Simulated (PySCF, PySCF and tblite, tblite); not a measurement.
# C7H14O2: conformers and averaged spectra, part 3 of 3

PySCF and tblite. Atoms count from 0. Earlier steps stand in the parts before.

### 12 The ensemble: properties at mPW1PW91/pcSseg-1

The job: settings as JSON, then the geometry in Å.

```
{"job": {"study": "conf", "smiles": "CC(C)C1COCOC1", "search": {"seed": 5634, "n_embed": 90, "ff_keep": 18, "window": 3.0, "nmax": 8, "temps": [220, 260, 298.15, 340, 380], "t_ref": 298.15, "order": 0.0005}, "level": {"nmr": {"xc": "mPW1PW91", "basis": "pcSseg-1"}, "sp": {"xc": "B3LYP", "basis": "def2-SVP"}}, "kind": "conf"}, "charge": 0, "multiplicity": 1}
C     -2.380197     0.654346     0.058189
C     -1.247346    -0.286220    -0.354020
C     -0.988491    -1.313374     0.744134
C      0.009590     0.509862    -0.757803
C      0.707819     1.242492     0.398910
O      1.473586     0.375339     1.212509
C      2.401855    -0.337505     0.459698
O      1.814729    -1.141375    -0.515167
C      1.073737    -0.367991    -1.438261
H     -2.558181     1.408721    -0.705594
H     -2.150022     1.157010     0.994203
H     -3.297549     0.087903     0.199500
H     -1.572212    -0.822177    -1.255385
H     -0.213994    -2.012026     0.441232
H     -1.900055    -1.871886     0.948007
H     -0.668890    -0.823654     1.659868
H     -0.305101     1.266343    -1.486061
H     -0.008527     1.721737     1.065889
H      1.370860     2.016376    -0.023318
H      2.929998    -1.001551     1.146998
H      3.117851     0.367139    -0.018761
H      0.618217    -1.081723    -2.126964
H      1.767570     0.279198    -2.000525
```

The log of the run:

```text
conformer  sym    E(xTB)   E(DFT)   G(298.15 K)  weight  dipole/D
    1     Cs      0.000    0.171    0.179   0.2522    2.070
    2     C1      0.398    0.877    0.603   0.1233    2.094
    3     C1      0.840    0.172    0.111   0.2831    1.642
    4     C1      0.889    0.000    0.000   0.3413    1.816

mean shielding (ppm) by class
class atoms           220 K      260 K   298.15 K      340 K      380 K
  0 C  0,2          163.208    163.253     163.29    163.326    163.356
  1 C  1            153.511    153.603    153.665    153.715     153.75
  2 C  3            141.883    141.873    141.869    141.869    141.871
  3 C  4,8           113.55    113.543    113.536     113.53    113.524
  4 O  5,7          263.736    263.662    263.592     263.52    263.458
  5 C  6             88.726     88.708     88.694     88.682     88.672
  6 H  9,10,11       30.708     30.713     30.717     30.721     30.724
  7 H  12             30.08     30.086     30.093     30.101     30.107
  8 H  16             30.92     30.899     30.881     30.862     30.846
  9 H  17,21         27.865     27.875     27.883     27.891     27.898
 10 H  18,22         27.761      27.76     27.758     27.756     27.754
 11 H  19             26.74     26.747     26.754      26.76     26.766
 12 H  20            26.776     26.771     26.766     26.761     26.757
```

It took 3 min on 1 thread of Intel Xeon 6975P-C, shared host. This counts the runs that the step sums up.

The search (ETKDG and KDG, MMFF94s, GFN2-xTB) embedded 90 structures, kept 9 distinct ones after the force field and 9 after xTB; 4 were carried on (window 3.0 kcal/mol at the search's own energies). Energies: B3LYP/def2-SVP with D3(BJ).

Conformer by conformer (298 K):

| no. | group | mirror pair | ΔE xTB | ΔE DFT | ΔG | weight (%) | μ (D) | C0–C1–C3–C4 (°) | A, B, C (GHz) |
| --- | --- | --- | --- | --- | --- | --- | --- | --- | --- |
| 1 | Cs | no | 0.00 | 0.17 | 0.18 | 25.2 | 2.07 | -179 | 3.10, 1.10, 0.86 |
| 2 | C1 | yes | 0.40 | 0.88 | 0.60 | 12.3 | 2.09 | 73 | 3.07, 1.05, 0.95 |
| 3 | C1 | yes | 0.84 | 0.17 | 0.11 | 28.3 | 1.64 | 166 | 2.63, 1.31, 1.06 |
| 4 | C1 | yes | 0.89 | 0.00 | 0.00 | 34.1 | 1.82 | 69 | 2.70, 1.27, 1.21 |

Energies in kcal/mol. ΔG holds xTB vibrations and rotation, symmetry numbers and mirror pairs.

Weights (%) by temperature:

| no. | 220 K | 260 K | 298 K | 340 K | 380 K |
| --- | --- | --- | --- | --- | --- |
| 4 | 36.8 | 35.3 | 34.1 | 33.1 | 32.3 |
| 3 | 28.7 | 28.6 | 28.3 | 27.9 | 27.6 |
| 1 | 26.3 | 25.7 | 25.2 | 24.8 | 24.4 |
| 2 | 8.2 | 10.4 | 12.3 | 14.2 | 15.7 |

How the weights hang on the way they are made:

```csv
scheme,4,3,1,2,mean μ (D)
DFT free energy,34,28,25,12,1.86
"DFT energy, symmetry counted",43,32,16,10,1.83
DFT energy alone,37,27,28,8,1.86
"xTB energy, symmetry counted",15,16,34,35,1.97
xTB free energy,10,12,43,35,2.00
lowest conformer only,100,0,0,0,1.82
equal weights,25,25,25,25,1.91
conformers found from three starts alone,0,0,0,100,2.09
```

Shifts against references run at the same level (17O H2O 334.9, 1H TMS 31.77, 13C TMS 186.1 ppm of shielding), by class of atoms, at 298 K:

```
                  atoms                                    environment  no. 4  no. 3  no. 1  average
                     C6                 sp3 carbon bearing two oxygens   96.8   98.0   97.1     97.4
                 C4, C8                            sp3 CH2 bonded to O   71.6   71.8   74.5     72.5
                     C3                               sp3 CH in a ring   42.8   45.8   44.4     44.2
                     C1                                         sp3 CH   37.8   27.6   30.9     32.4
                 C0, C2                                  methyl carbon   23.6   22.9   22.2     22.8
                    H19  hydrogen on an sp3 carbon bearing two oxygens   5.20   5.22   4.66     5.01
                    H20  hydrogen on an sp3 carbon bearing two oxygens   4.86   4.89   5.21     5.00
               H18, H22             hydrogen on an sp3 CH2 bonded to O   3.95   3.69   4.39     4.01
               H17, H21             hydrogen on an sp3 CH2 bonded to O   4.21   4.26   3.19     3.88
                    H12                          hydrogen on an sp3 CH   1.78   2.44   0.86     1.67
H9, H10, H11 and 3 more                    hydrogen on a methyl carbon   1.25   1.02   0.86     1.05
                    H16                hydrogen on an sp3 CH in a ring   0.70   0.29   1.36     0.88
                 O5, O7                                   ether oxygen   70.0   67.3   75.7     71.3
```

Effective distances for nuclear Overhauser effects, ⟨r⁻⁶⟩^(−1/6) over all pairs of two classes (Å): H19···H20 1.81; H17···H18 2.00; H16···H18 2.41; H18···H20 2.58; H9···H12 2.59; H12···H16 2.67; H12···H17 2.71; H16···H17 2.71.

### 13 Results

This closing draws on all 3 parts.

| quantity | value |
| --- | --- |
| conformers | 4; the first in weight is no. 4 (C1), 34 % at 298 K |
| root-mean-square dipole | 1.87 D |
| averaged 13C shifts (mPW1PW91/pcSseg-1) | 97.4, 72.5, 44.2, 32.4, 22.8 ppm |
| averaged 1H shifts (mPW1PW91/pcSseg-1) | 5.01, 5.00, 4.01, 3.88, 1.67, 1.05, 0.88 ppm |

What this shows: At 298 K conformer 4 holds 34 % of the ensemble (37 % at 220 K, 32 % at 380 K). xTB puts no. 1 lowest, DFT no. 4. Among conformers over 5 %, H12 differs by 1.58 ppm, while the average moves by 0.03 ppm from 220 to 380 K.
